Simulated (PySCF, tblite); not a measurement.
# C₃F₄Se: geometry, infrared bands, NMR shifts and spin-spin couplings

Wanted: the infrared bands, NMR shifts and spin-spin couplings of C₃F₄Se (`FC(=[Se])C(F)=C(F)F`), by calculation.

The runs use tblite 0.8.0 and PySCF 2.14.0, with density-fitted response routines of our own; the level of theory stands in each step. All values are computed, except where a source is named. Atoms count from 0, in the outputs and in this text.

## (1) Starting geometry

8 atoms, charge 0, multiplicity 1; geometry from: force field or distance geometry start.

Bonds of the start (Å): F0–C1 1.35, C1–Se2 1.83, C1–C3 1.46, C3–F4 1.35, C3–C5 1.33, C5–F6 1.36, C5–F7 1.35.

## (2) Relaxing the molecule with GFN2-xTB

Job settings and geometry (Å):

```
{"job": {"kind": "relax", "xc": "GFN2-xTB", "basis": "xTB"}, "charge": 0, "multiplicity": 1}
F      0.114700     1.610900    -1.287000
C      0.797300     0.823100    -0.434500
Se     2.575100     1.104600    -0.119000
C      0.182800    -0.286000     0.285300
F      0.948100    -1.019100     1.125800
C     -1.100700    -0.616300     0.163300
F     -1.953700     0.057000    -0.646400
F     -1.554500    -1.664700     0.888000
```

Started as:

```sh
> OMP_NUM_THREADS=1 python probes_run.py task.json out
```

One launch serves the whole session: the jobs run in the order shown.

The program printed:

```text
step      E/eV     max force
  0    -774.15119    2.022
  1    -774.32381    1.258
  2    -774.42563    1.060
  3    -774.46121    0.752
  4    -774.49076    0.464
  5    -774.50403    0.395
  6    -774.51224    0.181
  7    -774.51350    0.143
  8    -774.51437    0.107
  9    -774.51538    0.125
 10    -774.51637    0.090
 11    -774.51699    0.088
 12    -774.51742    0.096
 13    -774.51786    0.085
 14    -774.51828    0.073
 15    -774.51860    0.064
 16    -774.51886    0.051
 17    -774.51913    0.085
 18    -774.51940    0.079
 19    -774.51955    0.038
 20    -774.51961    0.025
 21    -774.51964    0.021
 22    -774.51969    0.030
 23    -774.51974    0.027
 24    -774.51976    0.012
 25    -774.51977    0.005
```

Relaxation path:

```
step  energy from step 0 (eV)  largest force (eV/Å)
   0                   0.0000                2.0217
   1                  -0.1726                1.2579
   2                  -0.2744                1.0596
   3                  -0.3100                0.7517
   4                  -0.3396                0.4643
   5                  -0.3528                0.3948
   6                  -0.3610                0.1808
   7                  -0.3623                0.1429
   8                  -0.3632                0.1069
   9                  -0.3642                0.1252
  10                  -0.3652                0.0903
  11                  -0.3658                0.0878
  12                  -0.3662                0.0955
  13                  -0.3667                0.0854
  14                  -0.3671                0.0725
  15                  -0.3674                0.0642
  16                  -0.3677                0.0515
  17                  -0.3679                0.0849
  18                  -0.3682                0.0791
  19                  -0.3684                0.0381
  20                  -0.3684                0.0247
  21                  -0.3684                0.0208
  22                  -0.3685                0.0303
  23                  -0.3685                0.0267
  24                  -0.3686                0.0124
  25                  -0.3686                0.0051
```

Close pairs (by a distance rule), those that changed most:

```
  bond  before (Å)  after (Å)  change (Å)
C1–Se2       1.827      1.756      -0.072
 C5–F6       1.355      1.314      -0.041
 C5–F7       1.353      1.316      -0.037
 C1–C3       1.458      1.436      -0.022
 C3–C5       1.331      1.348      +0.017
 C3–F4       1.353      1.340      -0.013
 F0–C1       1.347      1.337      -0.010
```

The next job starts from the end point, and lists it.

## (3) Vibrational analysis with GFN2-xTB

Job settings and geometry (Å):

```
{"job": {"kind": "ir", "xc": "GFN2-xTB", "basis": "xTB"}, "charge": 0, "multiplicity": 1}
F      0.109504     1.511728    -1.208712
C      0.883572     0.797248    -0.385686
Se     2.582875     1.193738    -0.190290
C      0.198910    -0.273543     0.282741
F      0.962263    -0.998786     1.111440
C     -1.099827    -0.613331     0.163659
F     -1.965586     0.004167    -0.607894
F     -1.662653    -1.611807     0.810177
```

The program printed:

```text
mode    cm-1     km/mol
  1      51.3      0.01
  2     114.3      0.90
  3     121.9      0.53
  4     184.4      2.88
  5     290.8      1.39
  6     317.2     23.68
  7     329.7     11.22
  8     443.8      7.23
  9     457.0     10.20
 10     501.3      5.78
 11     533.5      2.18
 12     644.8      2.17
 13     895.6    120.34
 14    1119.3     50.04
 15    1132.7    313.82
 16    1246.3    293.19
 17    1286.1      7.71
 18    1658.4    576.60
```

Which atoms move in the most intense modes:

```
cm⁻¹  km/mol                                atoms
 317    23.7            C3 32 %, C1 27 %, F4 19 %
 330    11.2  F0 42 %, Se2 21 %, F4 14 %, F6 13 %
 457    10.2                     C5 69 %, C1 19 %
 896   120.3   C1 40 %, F7 21 %, C3 17 %, F6 11 %
1119    50.0                     C1 65 %, F0 17 %
1133   313.8   C3 29 %, C1 22 %, F4 15 %, C5 15 %
1246   293.2            C5 68 %, F6 15 %, F7 12 %
1658   576.6                     C5 56 %, C3 40 %
```

## (4) NMR shieldings: PBE0/pcSseg-1

Same as in step 3 but for these lines:

```diff
@@ -1,2 +1,2 @@
-{"job": {"kind": "ir", "xc": "GFN2-xTB", "basis": "xTB"}, "charge": 0, "multiplicity": 1}
+{"job": {"kind": "nmr", "xc": "PBE0", "basis": "pcSseg-1"}, "charge": 0, "multiplicity": 1}
 F      0.109504     1.511728    -1.208712
```

With the program's defaults for keys left out, this is: GIAO PBE0/pcSseg-1 NMR shielding, non-relativistic, gas phase.

The program printed:

```text
coarse grid: 44072 points
cycle   1  E = -2913.8836324501  dE =  5.334e-01  |g| = 1.122e+00  |ddm| = 3.061e+00
cycle   2  E = -2913.2851627688  dE =  5.985e-01  |g| = 1.886e+00  |ddm| = 2.311e+00
cycle   3  E = -2914.0382472616  dE = -7.531e-01  |g| = 4.419e-01  |ddm| = 1.977e+00
cycle   4  E = -2914.0712668068  dE = -3.302e-02  |g| = 2.013e-01  |ddm| = 6.358e-01
cycle   5  E = -2914.0803595038  dE = -9.093e-03  |g| = 5.226e-02  |ddm| = 2.439e-01
cycle   6  E = -2914.0808979240  dE = -5.384e-04  |g| = 1.210e-02  |ddm| = 5.154e-02
cycle   7  E = -2914.0809249958  dE = -2.707e-05  |g| = 6.483e-03  |ddm| = 1.431e-02
cycle   8  E = -2914.0809341910  dE = -9.195e-06  |g| = 8.581e-04  |ddm| = 5.561e-03
final grid: 93120 points
cycle   9  E = -2914.0808674646  dE =  7.927e-08  |g| = 1.174e-03  |ddm| = 2.001e-03
cycle  10  E = -2914.0808667897  dE =  6.749e-07  |g| = 2.057e-03  |ddm| = 2.858e-03
cycle  11  E = -2914.0808677100  dE = -9.203e-07  |g| = 3.776e-04  |ddm| = 2.149e-03
cycle  12  E = -2914.0808677460  dE = -3.602e-08  |g| = 2.883e-05  |ddm| = 3.577e-04
cycle  13  E = -2914.0808677462  dE = -1.610e-10  |g| = 1.179e-05  |ddm| = 4.131e-05
converged SCF energy = -2914.0808677462

GIAO shielding tensors (ppm)
atom      isotropic    diamagn.    paramagn.     s11        s22        s33       span
  0 F       96.090     474.571    -378.481   -198.426    150.229    336.467    534.893
  1 C      -31.872     247.571    -279.444   -240.469     40.735    104.118    344.587
  2 Se     152.143    2997.291   -2845.148  -1844.023    360.809   1939.643   3783.666
  3 C       49.948     250.810    -200.862     16.295     36.646     96.903     80.607
  4 F      338.798     471.207    -132.409    297.206    338.259    380.929     83.722
  5 C       14.156     248.219    -234.063    -22.993     10.187     55.273     78.266
  6 F      247.106     472.322    -225.216    224.725    249.031    267.561     42.835
  7 F      255.292     469.799    -214.506    237.608    256.768    271.500     33.892
```

Run time: 17 s. Hardware: 1 thread of AMD EPYC 7R13, shared host; peak memory 0.83 GiB.

The references, computed at this level on geometries of the same kind, shield at (ppm): 13C TMS 186.9, 19F CFCl3 170.9, 77Se Me2Se 1758. Their shielding less the atom's gives the shift. The references are single molecules in the gas phase, so shifts against H2O, NH3, PH3, H3PO4 or CFCl3 are not on the usual liquid scales and can be off by tens of ppm.

```
atoms                                        environment  σ (ppm)  δ (ppm)
   C1  carbon double-bonded to a heavier main-group atom    -31.9    218.8
   C5                    fully substituted alkene carbon     14.2    172.8
   C3                    fully substituted alkene carbon     49.9    137.0
   F0                               fluorine bonded to C     96.1     74.9
   F6                                   vinylic fluorine    247.1    -76.2
   F7                                   vinylic fluorine    255.3    -84.3
   F4                                   vinylic fluorine    338.8   -167.9
  Se2                               selenium bonded to C      152     1606
```

The run also stored atomic charges by several schemes (e):

```
atoms  Mulliken    IAO  Hirshfeld  ESP fit
   F0     -0.22  -0.23      -0.06    -0.10
   C1      0.10   0.13       0.06    -0.10
  Se2      0.02   0.02      -0.08    -0.02
   C3      0.13   0.16       0.02     0.32
   F4     -0.24  -0.24      -0.06    -0.23
   C5      0.62   0.57       0.19     0.31
   F6     -0.20  -0.20      -0.04    -0.09
   F7     -0.21  -0.20      -0.04    -0.10
```

Mayer bond orders: F0–C1 0.99, C1–Se2 1.74, C1–C3 0.96, C3–F4 0.99, C3–C5 1.58, C5–F6 1.06, C5–F7 1.04.

## (5) Indirect couplings: B3LYP/pcSseg-1+pcJ-1

Same as in step 4 but for these lines:

```diff
@@ -1,2 +1,2 @@
-{"job": {"kind": "nmr", "xc": "PBE0", "basis": "pcSseg-1"}, "charge": 0, "multiplicity": 1}
+{"job": {"kind": "j", "xc": "B3LYP", "basis": "pcJ-1"}, "charge": 0, "multiplicity": 1}
 F      0.109504     1.511728    -1.208712
```

Method: B3LYP/pcJ-1 Se:pcSseg-1 indirect spin-spin coupling, non-relativistic, gas phase.

The program printed:

```text
coarse grid: 44072 points
cycle   1  E = -2914.7523009620  dE =  4.776e-01  |g| = 1.179e+00  |ddm| = 3.072e+00
cycle   2  E = -2914.0372292652  dE =  7.151e-01  |g| = 2.075e+00  |ddm| = 2.316e+00
cycle   3  E = -2914.8974585767  dE = -8.602e-01  |g| = 5.043e-01  |ddm| = 2.015e+00
cycle   4  E = -2914.9373307059  dE = -3.987e-02  |g| = 2.553e-01  |ddm| = 7.322e-01
cycle   5  E = -2914.9526501055  dE = -1.532e-02  |g| = 6.792e-02  |ddm| = 3.106e-01
cycle   6  E = -2914.9535942371  dE = -9.441e-04  |g| = 1.709e-02  |ddm| = 6.650e-02
cycle   7  E = -2914.9536451113  dE = -5.087e-05  |g| = 8.362e-03  |ddm| = 1.812e-02
cycle   8  E = -2914.9536598547  dE = -1.474e-05  |g| = 1.501e-03  |ddm| = 6.984e-03
cycle   9  E = -2914.9536602746  dE = -4.198e-07  |g| = 6.262e-04  |ddm| = 1.451e-03
final grid: 93120 points
cycle  10  E = -2914.9535654940  dE =  1.124e-07  |g| = 1.028e-03  |ddm| = 1.400e-03
cycle  11  E = -2914.9535649991  dE =  4.949e-07  |g| = 1.824e-03  |ddm| = 1.871e-03
cycle  12  E = -2914.9535656968  dE = -6.977e-07  |g| = 1.860e-04  |ddm| = 1.310e-03
cycle  13  E = -2914.9535657031  dE = -6.351e-09  |g| = 2.091e-05  |ddm| = 1.437e-04
cycle  14  E = -2914.9535657032  dE = -5.684e-11  |g| = 9.991e-06  |ddm| = 2.741e-05
converged SCF energy = -2914.9535657032

Indirect spin-spin couplings (Hz)
  i      j    bonds     total        FC       PSO       DSO        SD
  0 F    1 C    1   -451.539  -393.660   -46.233     1.397   -13.043
  0 F    3 C    2     49.632    54.868    -8.652     0.302     3.114
  0 F    4 F    3   -126.280   -87.656   -55.611    -1.280    18.267
  0 F    5 C    3    -19.258    -9.845    -2.097     0.257    -7.573
  0 F    6 F    4     68.212    32.802    37.591     1.155    -3.336
  0 F    7 F    4    -25.375    -8.799     2.245    -1.035   -17.785
  1 C    3 C    1     99.492   101.593    -4.353     0.523     1.730
  1 C    4 F    2     40.080    43.357    -7.150     0.390     3.483
  1 C    5 C    2      3.885     6.021     0.539     0.125    -2.799
  1 C    6 F    3    -16.387    -8.595    -0.683     0.193    -7.303
  1 C    7 F    3     -5.429    -5.338     5.452    -0.168    -5.375
  3 C    4 F    1   -287.724  -298.259     3.615     1.228     5.693
  3 C    5 C    1    152.643   154.664    -7.844     0.495     5.327
  3 C    6 F    2     39.581    38.925   -13.700     0.071    14.285
  3 C    7 F    2     19.500    28.896   -22.646     0.009    13.241
  4 F    5 C    2     48.312    42.320    -9.776     0.186    15.582
  4 F    6 F    3   -144.946   -27.195  -146.860    -1.464    30.573
  4 F    7 F    3     59.690    -7.741    16.184     0.237    51.010
  5 C    6 F    1   -410.711  -357.210   -39.011     1.189   -15.678
  5 C    7 F    1   -414.071  -358.375   -40.799     1.162   -16.058
  6 F    7 F    2   -143.454    -5.668  -131.657    -0.761    -5.368
```

It took 56 s on 1 thread of AMD EPYC 7R13, shared host; peak memory 1 GiB.

The run ended normally, but its values are not to be used for the molecule: the state lies near a triplet instability (lowest triplet Hessian root 0.042 Eh), which can inflate the couplings, so they are set aside. Its HOMO lies at -6.74 eV, against -7.04 eV in step 4 (PBE0/pcSseg-1), a different level, so the two don't compare directly.

## (6) Outcome

```
                                 quantity                                            value
strongest single infrared mode (GFN2-xTB)                            1658 cm⁻¹, 577 km/mol
             zero-point energy (GFN2-xTB)                                    16.2 kcal/mol
   13C shifts against TMS (PBE0/pcSseg-1)                          218.8, 172.8, 137.0 ppm
 19F shifts against CFCl3 (PBE0/pcSseg-1)                   74.9, -76.2, -84.3, -167.9 ppm
77Se shifts against Me2Se (PBE0/pcSseg-1)                                         1606 ppm
            property runs in this session  2, of which 0 failed and 1 gave unsound results
```

What this shows: Relaxing lowered the energy by 0.369 eV in 25 steps; the close pair that moved most is C1–Se2, from 1.827 to 1.756 Å. No mode is imaginary among the 18: a minimum at this level. The strongest single mode, at 1658 cm⁻¹, moves mainly C5 and C3. GFN2-xTB is a fitted tight-binding method: band positions and strengths are rough. Its intensities can rank the bands wrongly. At PBE0/pcSseg-1: Shielding is most anisotropic at Se2 (span 3784 ppm, paramagnetic term -2845 ppm). Spin-orbit coupling is left out, which matters for shieldings and couplings at and beside the heavy atoms.
